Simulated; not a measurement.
# An O vacancy in perovskite NaTaO3, 39 atoms, charge 0, part 2 of 2

unnamed code, PAW.

## Step 5: HSE06 on the same atoms

The input, in.yaml:

```yaml
crystal:
  lattice:
    - [7.890212, 0.000000, 0.000000]
    - [0.000000, 7.890212, 0.000000]
    - [0.000000, 0.000000, 7.890212]
  atoms:
    - { symbol: Na, position: [0.000564, 0.001948, 0.993506] }
    - { symbol: Na, position: [0.993305, 0.997653, 0.498836] }
    - { symbol: Na, position: [0.001966, 0.501010, 0.005245] }
    - { symbol: Na, position: [0.987706, 0.507940, 0.496008] }
    - { symbol: Na, position: [0.499515, 0.999462, 0.003107] }
    - { symbol: Na, position: [0.498572, 0.003299, 0.493166] }
    - { symbol: Na, position: [0.506872, 0.508421, 0.008472] }
    - { symbol: Na, position: [0.509882, 0.529236, 0.495849] }
    - { symbol: Ta, position: [0.247218, 0.244310, 0.233671] }
    - { symbol: Ta, position: [0.264401, 0.251291, 0.737059] }
    - { symbol: Ta, position: [0.249359, 0.748730, 0.257587] }
    - { symbol: Ta, position: [0.244772, 0.749312, 0.756201] }
    - { symbol: Ta, position: [0.744814, 0.252877, 0.253787] }
    - { symbol: Ta, position: [0.764847, 0.254623, 0.750794] }
    - { symbol: Ta, position: [0.751388, 0.754648, 0.248712] }
    - { symbol: Ta, position: [0.742396, 0.756562, 0.751633] }
    - { symbol: O, position: [0.242789, 0.214029, 0.003037] }
    - { symbol: O, position: [0.221870, 0.773142, 0.006636] }
    - { symbol: O, position: [0.269129, 0.725232, 0.505574] }
    - { symbol: O, position: [0.742595, 0.280606, 0.998039] }
    - { symbol: O, position: [0.759674, 0.215619, 0.499547] }
    - { symbol: O, position: [0.769280, 0.719547, 0.000405] }
    - { symbol: O, position: [0.723637, 0.778308, 0.500646] }
    - { symbol: O, position: [0.001007, 0.276136, 0.254416] }
    - { symbol: O, position: [0.997472, 0.233157, 0.759439] }
    - { symbol: O, position: [0.997573, 0.722905, 0.277127] }
    - { symbol: O, position: [0.993737, 0.764187, 0.730367] }
    - { symbol: O, position: [0.499550, 0.216982, 0.241211] }
    - { symbol: O, position: [0.425123, 0.274462, 0.573933] }
    - { symbol: O, position: [0.497494, 0.773099, 0.229773] }
    - { symbol: O, position: [0.495211, 0.733615, 0.778625] }
    - { symbol: O, position: [0.224185, 0.000006, 0.289875] }
    - { symbol: O, position: [0.264230, 0.998958, 0.730843] }
    - { symbol: O, position: [0.272089, 0.495317, 0.237795] }
    - { symbol: O, position: [0.234751, 0.496057, 0.782723] }
    - { symbol: O, position: [0.777358, 0.997875, 0.219717] }
    - { symbol: O, position: [0.723845, 0.002011, 0.779444] }
    - { symbol: O, position: [0.722141, 0.499494, 0.276904] }
    - { symbol: O, position: [0.750522, 0.497559, 0.717688] }
  symmetry: { detect: false }
kpoints:
  mp_grid: { grid: [1, 1, 1], shift: [0.25, 0.25, 0.25] }
hamiltonian:
  xc: hse06
scf:
  occupations: { method: fermi_dirac, width: 0.01 }
output:
  forces: true
  eigenvalues: true
  populations: true
  eigenstates: { kpoints: [[0.25, 0.25, 0.25]], e_range: [-6.0, 6.0], localisation: true }
```

Command:

```sh
$ dft run in.yaml --threads 8 --pin off --max-ram 118750MiB --runs-dir r --events-out ev --progress --plain --backend cuda --devices 0,
```

What it wrote:

```text
Pseudopotentials: kind: paw
Functional definition: HSE06
  parameter a = 0.25
  parameter omega = 0.11/bohr
  exchange = pbe_x - a*pbe_x_sr(omega) + a*exact_x_sr(omega)
  correlation = pbe_c
Crystal: 39 atoms, lattice volume = 491.209 Å³
Basis set: ecut = 420 eV, 9627 PW (Γ), exchange–correlation on 108×108×108 points (8 copies of the dense FFT grid, shifted against one another)
Bands: 196, of which v1, the nominal top of the filled ones, is band 157 counted from 1 (156 counted from 0)
Symmetry: 1 space group operations
k-points: 1
Non-local potential: Na, projectors of the file, l = 0: 3, l = 1: 2, l = 2: 1
Non-local potential: Ta, projectors of the file, l = 0: 3, l = 1: 2, l = 2: 2, l = 3: 1
Non-local potential: O, projectors of the file, l = 0: 2, l = 1: 2, l = 2: 1
PAW form: soft (Blöchl's): semilocal exchange-correlation on the pseudo side does not see the compensation charge
PAW frozen core: Na, regenerated for the run's functional, and the local potential with it (the file was generated under x = pbe(κ = 0.804, μ = 0.2195149727645171), c = pbe(β = 0.06672455060314922))
PAW frozen core: Ta, regenerated for the run's functional, and the local potential with it (the file was generated under x = pbe(κ = 0.804, μ = 0.2195149727645171), c = pbe(β = 0.06672455060314922))
PAW frozen core: O, regenerated for the run's functional, and the local potential with it (the file was generated under x = pbe(κ = 0.804, μ = 0.2195149727645171), c = pbe(β = 0.06672455060314922))
PAW one-centre angular grid: Na, 110 points (default); XC on 96 Gauss nodes
PAW one-centre angular grid: Ta, 590 points (default); XC on 64 Gauss nodes
PAW one-centre angular grid: O, 110 points (default); XC on 96 Gauss nodes
Initial density: superposition of atomic densities (neutral atoms: chi_scale 0, normalization atom), corrected by the library's trained network
Initial wavefunctions: pseudopotential atomic-orbital guess
Functional: x = pbe(κ = 0.804, μ = 0.2195149727645171), c = pbe(β = 0.06672455060314922), warm-up for x = pbe(κ = 0.804, μ = 0.2195149727645171) + 0.25 (exact − pbe) at short range (hse, ω = 0.20786987370883472 Å⁻¹), c = pbe(β = 0.06672455060314922); HSE06 as pw.x's `hse` composes it (authors' and Libxc's form: `xc: wpbeh`)
SCF iter   1: F=—  HF=-104442.735620 eV  |F-HF|=—  |Δ(HF+E_count)|=         —  Δρ=1.05e-2  dr2=2.07e0  ethr=1.77e-3  ⟨swp⟩=7.0  Hψ=802  notcnv=0
preconditioner: auto → none  [insulator: Δε(μ)=1.118 eV  Ē_g=15.119 eV  σ=0.010 eV  W_gap=1.00  n_scr=146 (ndim 8)  ℏωp=25.6 eV  f_vac=0.032  D(μ)=0.00/eV (n_scr^D=0)]
SCF iter   2: F=—  HF=-104443.239963 eV  |F-HF|=—  |Δ(HF+E_count)|=   5.04e-1  Δρ=2.51e-2  dr2=1.49e1  ethr=6.60e-4  ⟨swp⟩=8.0  Hψ=553  notcnv=0  recentre
SCF iter   3: F=—  HF=-104442.433277 eV  |F-HF|=—  |Δ(HF+E_count)|=   8.07e-1  Δρ=6.08e-3  dr2=7.36e-1  ethr=6.60e-4  ⟨swp⟩=8.0  Hψ=537  notcnv=0  defer=1
SCF iter   4: F=—  HF=-104442.308116 eV  |F-HF|=—  |Δ(HF+E_count)|=   1.25e-1  Δρ=4.12e-3  dr2=2.63e-1  ethr=2.34e-4  ⟨swp⟩=8.0  Hψ=430  notcnv=0  defer=1
iter 5 solved again at ethr=8.24e-6 eV; its pass at ethr=8.39e-5 eV (dr2=2.59e-2 eV) is discarded
SCF iter   5: F=—  HF=-104442.246558 eV  |F-HF|=—  |Δ(HF+E_count)|=   6.16e-2  Δρ=2.17e-3  dr2=2.58e-2  ethr=8.24e-6  ⟨swp⟩=3.0  Hψ=868  notcnv=0
SCF iter   6: F=—  HF=-104442.250994 eV  |F-HF|=—  |Δ(HF+E_count)|=   4.44e-3  Δρ=1.66e-3  dr2=4.56e-2  ethr=8.22e-6  ⟨swp⟩=8.0  Hψ=558  notcnv=0  defer=1
SCF iter   7: F=—  HF=-104442.243236 eV  |F-HF|=—  |Δ(HF+E_count)|=   7.76e-3  Δρ=6.70e-4  dr2=6.84e-3  ethr=8.22e-6  ⟨swp⟩=8.0  Hψ=451  notcnv=0  defer=1
SCF iter   8: F=—  HF=-104442.241852 eV  |F-HF|=—  |Δ(HF+E_count)|=   1.38e-3  Δρ=1.87e-4  dr2=3.62e-4  ethr=2.18e-6  ⟨swp⟩=8.0  Hψ=441  notcnv=0  defer=1
SCF iter   9: F=—  HF=-104442.241836 eV  |F-HF|=—  |Δ(HF+E_count)|=   1.62e-5  Δρ=1.15e-4  dr2=2.04e-4  ethr=1.15e-7  ⟨swp⟩=3.0  Hψ=397  notcnv=0
SCF iter  10: F=-104442.241782 eV  HF=-104442.241791 eV  |F-HF|=8.03e-6  |Δ(HF+E_count)|=   4.52e-5  Δρ=4.23e-5  dr2=1.10e-5  ethr=6.51e-8  ⟨swp⟩=3.0  Hψ=356  notcnv=0
SCF 1 stopped early in 10 iterations: F = -104442.241782 eV  dr2 = 1.10e-5
Initial density: handed on by an earlier stage of this run
Initial wavefunctions: those handed on with the density
Functional: x = pbe(κ = 0.804, μ = 0.2195149727645171) + 0.25 (exact − pbe) at short range (hse, ω = 0.20786987370883472 Å⁻¹), c = pbe(β = 0.06672455060314922); HSE06 as pw.x's `hse` composes it (authors' and Libxc's form: `xc: wpbeh`)
Exchange kernel: α = 0.2500, screened, ω = 0.2079 Å⁻¹, Wigner–Seitz truncation, v(0) = 769.7362 eV·Å³, q-mesh 1×1×1, nearest image of the exchange supercell L = 7.89 Å, pair-density grid 40×40×40, without the augmentation charges, whose exchange is taken in its separable form (sized by the pseudopotential files, 54×54×54 at the most)
Frozen-core exchange: fock
SCF iter   1: F=—  HF=-104443.845392 eV  |F-HF|=—  |Δ(HF+E_count)|=         —  Δρ=1.29e-2  dr2=1.31e0  ethr=3.49e-8  ⟨swp⟩=13.0  Hψ=1154  notcnv=0
preconditioner: auto → none  [insulator: Δε(μ)=1.336 eV  Ē_g=14.247 eV  σ=0.010 eV  W_gap=1.00  n_scr=146 (ndim 8)  ℏωp=22.8 eV  f_vac=0.028  D(μ)=0.00/eV (n_scr^D=0)]
SCF iter   2: F=—  HF=-104443.525038 eV  |F-HF|=—  |Δ(HF+E_count)|=   3.20e-1  Δρ=1.02e-2  dr2=4.44e-1  ethr=3.49e-8  ⟨swp⟩=6.0  Hψ=1018  notcnv=0
SCF iter   3: F=—  HF=-104443.434426 eV  |F-HF|=—  |Δ(HF+E_count)|=   9.06e-2  Δρ=2.52e-3  dr2=4.05e-2  ethr=3.49e-8  ⟨swp⟩=6.0  Hψ=903  notcnv=0
SCF iter   4: F=—  HF=-104443.561399 eV  |F-HF|=—  |Δ(HF+E_count)|=   1.27e-1  Δρ=2.05e-3  dr2=2.33e-2  ethr=3.49e-8  ⟨swp⟩=5.0  Hψ=862  notcnv=0
SCF iter   5: F=—  HF=-104443.555039 eV  |F-HF|=—  |Δ(HF+E_count)|=   6.36e-3  Δρ=5.95e-4  dr2=1.58e-3  ethr=3.49e-8  ⟨swp⟩=5.0  Hψ=778  notcnv=0
SCF iter   6: F=—  HF=-104443.556698 eV  |F-HF|=—  |Δ(HF+E_count)|=   1.66e-3  Δρ=4.44e-4  dr2=7.73e-4  ethr=3.49e-8  ⟨swp⟩=5.0  Hψ=617  notcnv=0
SCF iter   7: F=—  HF=-104443.556538 eV  |F-HF|=—  |Δ(HF+E_count)|=   1.60e-4  Δρ=1.00e-4  dr2=9.15e-5  ethr=3.49e-8  ⟨swp⟩=4.0  Hψ=444  notcnv=0
SCF iter   8: F=—  HF=-104443.556702 eV  |F-HF|=—  |Δ(HF+E_count)|=   1.64e-4  Δρ=1.31e-4  dr2=1.04e-4  ethr=1.32e-8  ⟨swp⟩=6.0  Hψ=466  notcnv=0
SCF iter   9: F=-104443.556689 eV  HF=-104443.556693 eV  |F-HF|=4.58e-6  |Δ(HF+E_count)|=   9.16e-6  Δρ=4.57e-5  dr2=8.94e-6  ethr=1.32e-8  ⟨swp⟩=5.0  Hψ=447  notcnv=0
SCF 2 stopped early in 9 iterations: F = -104443.556689 eV  dr2 = 8.94e-6
  Residual-converged pass: ⟨swp⟩=4.0  Hψ=534  notcnv=0  max |occ|·‖R‖ = 5.1e-6 eV (tolerance 6.7e-6 eV)  dr2=8.95e-6  dr2_onsite=2.49e-7  max |Δocc| = 0.0e0
[... from here the SCF cycle lines were not kept, up to the last twenty ...]
hybrid outer 1: dexx = +1.424e-1 eV, tail = 1.03e-4 eV
SCF iter   1: F=—  HF=-104443.555139 eV  |F-HF|=—  |Δ(HF+E_count)|=         —  Δρ=5.05e-5  dr2=7.41e-6  ethr=1.64e-7  ⟨swp⟩=7.0  Hψ=521  notcnv=0
preconditioner: auto → none  [insulator: Δε(μ)=1.151 eV  Ē_g=14.033 eV  σ=0.010 eV  W_gap=1.00  n_scr=146 (ndim 8)  ℏωp=22.8 eV  f_vac=0.036  D(μ)=0.00/eV (n_scr^D=0)]
SCF iter   2: F=—  HF=-104443.555139 eV  |F-HF|=—  |Δ(HF+E_count)|=   2.39e-7  Δρ=2.45e-5  dr2=1.94e-6  ethr=2.26e-9  ⟨swp⟩=6.0  Hψ=469  notcnv=0
SCF iter   3: F=—  HF=-104443.555139 eV  |F-HF|=—  |Δ(HF+E_count)|=   7.99e-9  Δρ=1.17e-5  dr2=4.84e-7  ethr=5.90e-10  ⟨swp⟩=6.0  Hψ=417  notcnv=0
SCF iter   4: F=—  HF=-104443.555139 eV  |F-HF|=—  |Δ(HF+E_count)|=   4.04e-8  Δρ=5.39e-6  dr2=1.13e-7  ethr=1.47e-10  ⟨swp⟩=7.0  Hψ=403  notcnv=0
SCF iter   5: F=—  HF=-104443.555139 eV  |F-HF|=—  |Δ(HF+E_count)|=   1.66e-8  Δρ=1.95e-6  dr2=9.73e-9  ethr=3.41e-11  ⟨swp⟩=5.0  Hψ=422  notcnv=0  defer=6
SCF iter   6: F=-104443.555139 eV  HF=-104443.555139 eV  |F-HF|=8.59e-10  |Δ(HF+E_count)|=   1.56e-9  Δρ=7.68e-7  dr2=1.72e-9  ethr=5.74e-12 (applied; sched 2.99e-12)  ⟨swp⟩=5.0  Hψ=401  notcnv=0  defer=6
SCF 3 converged in 6 iterations: F = -104443.555139 eV  dr2 = 1.72e-9
  Residual-converged pass: ⟨swp⟩=3.0  Hψ=378  notcnv=0  max |occ|·‖R‖ = 1.9e-6 eV (tolerance 2.0e-6 eV)  dr2=1.79e-9  dr2_onsite=8.82e-11  max |Δocc| = 0.0e0
hybrid outer 2: dexx = +1.685e-6 eV, tail = 1.41e-8 eV, Δε = 2.44e-3 eV (about 3.28e-5 eV left of the loop's levels), ΔF = 1.01e-2 eV/Å (tail 5.45e-4)
NSCF: frozen V_eff on 1 k-points
hybrid SCF converged: 2 outer / 15 inner (+10 warm-up), last move |dexx| = 1.68e-6 eV, tail = 1.41e-8 eV
Stability not checked: this state was not tested for a lower state beside it, because the functional holds exact exchange (a hybrid, or Hartree-Fock), whose exchange loop this test does not read (fock_operator; see scf.lower_state_search)
Free energy (F): -104443.555139 eV
Harris-Foulkes:  -104443.555139 eV  (|F-HF|=8.59e-10)
Internal energy: -104443.555139 eV  (E = F + TS)
E sigma→0 (E₀):  -104443.555139 eV
Fermi energy:    10.346172 eV
--- Per-component energies (eV) ---
  E_band       = -4039.537406
  E_kinetic    = 7908.194596
  E_local      = -23784.100782  (includes V_loc(G=0)·N_el)
  E_nonlocal   = 2126.448071
  E_hartree    = 8337.371664
  E_xc         = -3002.565471
  E_vxc        = -3333.036509  (∫ρ·V_xc dr)
  E_exx        = -1078.169755  (= α·E_x^exact, valence–valence)
  E_paw        = -72584.750767  (= ΣΔE_a)
  E_vpaw       = -1475.503835  (= ΣTr[D̂ρ^β])
  E_aug_tail   = 0.056022  (compensation charges beyond the density's cutoff)
  E_ewald      = -22338.330366
  E_core_change = -27.708359  (= ΣΔE_core)
  E_smearing   = -0.000000  (= −TS)
  E_closure    = 0.000008  (closes the sum)
  Σ components = -104443.555139   (vs F -104443.555139, Δ=0.00e0)
--- Forces (eV/Å), atoms counted from 1 ---
  atom   1  Na     0.02017395     0.02337464    -0.01962888
  atom   2  Na     0.01851904     0.02559322     0.01479079
  atom   3  Na     0.01781936    -0.01728914    -0.01456827
  atom   4  Na     0.01682248    -0.02282541     0.01150397
  atom   5  Na    -0.01788068     0.02587026    -0.01918523
  atom   6  Na    -0.02031559     0.03086553     0.02080108
  atom   7  Na    -0.01076875    -0.00947433    -0.01359328
  atom   8  Na    -0.01144465    -0.02985208     0.02236181
  atom   9  Ta    -0.01081350    -0.03704599    -0.35534812
  atom  10  Ta     0.47167421     0.07696605    -0.43994189
  atom  11  Ta     0.00150593     0.00293954    -0.00280733
  atom  12  Ta     0.06290107     0.01501862    -0.02321090
  atom  13  Ta    -0.05659436     0.01629774     0.05993542
  atom  14  Ta     0.38662490    -0.05583275     0.02377775
  atom  15  Ta     0.02016060     0.04741709    -0.01414105
  atom  16  Ta    -0.01931604     0.01300012     0.00367071
  atom  17  O     -0.11173384     0.05983713     0.68202045
  atom  18  O      0.01006578    -0.02625131     0.06887814
  atom  19  O     -0.01899999     0.00786536    -0.07107041
  atom  20  O      0.00215852    -0.01814173     0.02910960
  atom  21  O      0.03460924     0.03618788    -0.14492748
  atom  22  O     -0.02429438     0.04048449     0.02905269
  atom  23  O      0.02643868    -0.03195987     0.00563499
  atom  24  O     -0.02849299    -0.01886730    -0.00541533
  atom  25  O     -0.68382610     0.03765118     0.09189894
  atom  26  O     -0.03258354     0.03223659    -0.02584140
  atom  27  O     -0.03704377    -0.01294126     0.02694929
  atom  28  O      0.13847871     0.02652102    -0.03473875
  atom  29  O     -0.15713752    -0.01897529     0.13920104
  atom  30  O     -0.02272167    -0.03174512     0.03144216
  atom  31  O      0.08493204     0.02530183    -0.02716188
  atom  32  O      0.03839050    -0.06615805    -0.02853395
  atom  33  O     -0.01736859    -0.33939727     0.01225443
  atom  34  O     -0.01234416     0.06758816    -0.00794771
  atom  35  O     -0.05358848     0.35686937    -0.03190413
  atom  36  O     -0.02713124    -0.09503989     0.02874064
  atom  37  O      0.00156483    -0.12066560    -0.03243792
  atom  38  O      0.02797249    -0.03346728    -0.02606741
  atom  39  O     -0.00646585     0.01804863     0.03648531
  max |Σ_I F_I| component: 5.34e-5 eV/Å
--- Band table (eV) ---
  k-point 0: bands = ["-64.4378", "-64.4311", "-64.4272", "-64.3318", "-64.2454", "-64.1049", "-64.1003", "-62.8439", "-47.1126", "-47.1025", "-47.0608", "-47.0252", "-46.9669", "-46.9382", "-46.6060", "-46.3697", "-29.6354", "-29.6236", "-29.6024", "-29.5965", "-29.5960", "-29.5789", "-29.5647", "-29.5557", "-29.5442", "-29.4796", "-29.4740", "-29.4440", "-29.4425", "-29.4248", "-29.4122", "-29.3946", "-29.3882", "-29.3145", "-29.2940", "-29.2344", "-29.2329", "-28.2796", "-28.2426", "-27.7952", "-17.3026", "-17.2982", "-17.2940", "-17.2852", "-17.2819", "-17.2712", "-17.2557", "-17.2431", "-17.2310", "-17.2123", "-17.2068", "-17.1992", "-17.1562", "-17.1496", "-17.1423", "-17.1289", "-17.1197", "-17.1146", "-16.8075", "-16.7968", "-16.7815", "-16.5784", "-16.5670", "-16.5627", "-12.7543", "-12.5080", "-12.4622", "-12.4101", "-12.2572", "-12.2287", "-12.1504", "-12.1142", "-12.0288", "-11.9725", "-11.8631", "-11.8223", "-11.4899", "-11.4595", "-11.4271", "-11.4059", "-11.3778", "-11.3691", "-11.3445", "-11.2636", "-11.2075", "-11.1030", "-10.6080", "0.8217", "0.8645", "0.8733", "0.9229", "0.9276", "0.9774", "1.0155", "1.0497", "1.0951", "1.2473", "1.5237", "1.5847", "1.6509", "1.7015", "1.8822", "1.9245", "2.0356", "2.1443", "2.6047", "2.6733", "2.7255", "2.7664", "2.8063", "2.8784", "2.9030", "2.9439", "2.9985", "3.0385", "3.1065", "3.1449", "3.2527", "3.3105", "3.3803", "3.4023", "3.5067", "3.6176", "3.6360", "3.6909", "3.8493", "3.9754", "4.1349", "4.3331", "4.4054", "4.4527", "4.5389", "4.5956", "4.6886", "4.7626", "4.7981", "4.8496", "4.9367", "4.9875", "5.0303", "5.0497", "5.1024", "5.1109", "5.1453", "5.1580", "5.2121", "5.2452", "5.2827", "5.3854", "5.5062", "5.6612", "5.7933", "5.8850", "5.9066", "5.9228", "5.9944", "9.7705", "10.9219", "11.0500", "11.0926", "11.1878", "11.3410", "11.5240", "12.2076", "12.3732", "12.4862", "12.5525", "12.6242", "12.6783", "12.7511", "12.7934", "12.8558", "12.9956", "13.2446", "13.2886", "13.6611", "13.7095", "13.7421", "13.7707", "13.8838", "13.9894", "14.2783", "14.3458", "15.0063", "15.3354", "15.5611", "15.7361", "15.7832", "15.8610", "15.9330", "16.1724", "16.2986", "16.3980", "16.4972", "16.5938", "16.9898"]
--- Löwdin populations: 39 sites ---
  site symbol       q [e]
     0     Na      8.2286
     1     Na      8.2443
     2     Na      8.2283
     3     Na      8.2577
     4     Na      8.2545
     5     Na      8.2590
     6     Na      8.2530
     7     Na      8.2632
     8     Ta     11.2521
     9     Ta     11.7304
    10     Ta     11.1625
    11     Ta     11.1620
    12     Ta     11.1698
    13     Ta     11.2623
    14     Ta     11.1680
    15     Ta     11.1663
    16      O      6.7298
    17      O      6.8188
    18      O      6.8035
    19      O      6.8167
    20      O      6.7978
    21      O      6.8125
    22      O      6.8254
    23      O      6.8171
    24      O      6.7391
    25      O      6.8131
    26      O      6.8169
    27      O      6.7937
    28      O      6.7940
    29      O      6.8201
    30      O      6.8003
    31      O      6.8192
    32      O      6.8035
    33      O      6.8164
    34      O      6.8151
    35      O      6.8087
    36      O      6.8070
    37      O      6.8221
    38      O      6.8180
  spilling = 0.004552 (of n_electrons = 314.000000)
```

It took 9.7 s on 1 × NVIDIA GB300 Max-Q with 8 threads of Arm Neoverse-V2, shared host; peak host memory 2.5 GiB.

Top filled level 9.770 eV, lowest empty level 10.922 eV: 1.15 eV apart at the single k point (¼, ¼, ¼). This point lies off Γ, so the spacing can exceed the gap by much.

The states next to the gap (eigenstates.tsv), from the top filled level:

```
level (eV)  spin  filling  atoms sharing it  main element  its share  largest atom
      0.00  both     2.00               6.2            Ta       0.55   Ta10 (0.36)
      1.15  both     0.00              10.9            Ta       0.65   Ta15 (0.16)
      1.28  both     0.00              10.8            Ta       0.64   Ta11 (0.17)
      1.32  both     0.00               9.9            Ta       0.65   Ta16 (0.17)
      1.42  both     0.00              12.1            Ta       0.64   Ta12 (0.18)
      1.57  both     0.00              10.1            Ta       0.64   Ta11 (0.19)
```

## Step 6: Outcome

What follows sums up all 2 parts.

```
                   level         time  top filled to lowest empty (eV)
      PBEsol, relaxation   10 s (GPU)                             0.71
                   HSE06  9.8 s (GPU)                             1.43
HSE06, at the band's top  9.7 s (GPU)                             1.15
```

```
                   quantity                              value
                 relaxation  14 recorded steps, 0.87 eV gained
              largest shift                       0.38 Å (O17)
barrier forwards, backwards                      1.18, 1.18 eV
                       jump                        O by 2.71 Å
            band iterations                                 14
    top less start by HSE06                            1.33 eV
```

**Reading.** Relaxation gains 0.87 eV, with shifts up to 0.38 Å (O17). The PBEsol barrier is 1.18 eV forwards and 1.18 eV back, about 46 times kT at 300 K. The cell's size and k points aren't converged for it. The program's check left the order of the top open. On the same two geometries HSE06 gives 1.33 eV. At the same k points, PBEsol gives a spacing 0.72 eV smaller than the 1.43 eV of HSE06. In a defect cell this spacing can involve defect levels, so it need not be the gap.
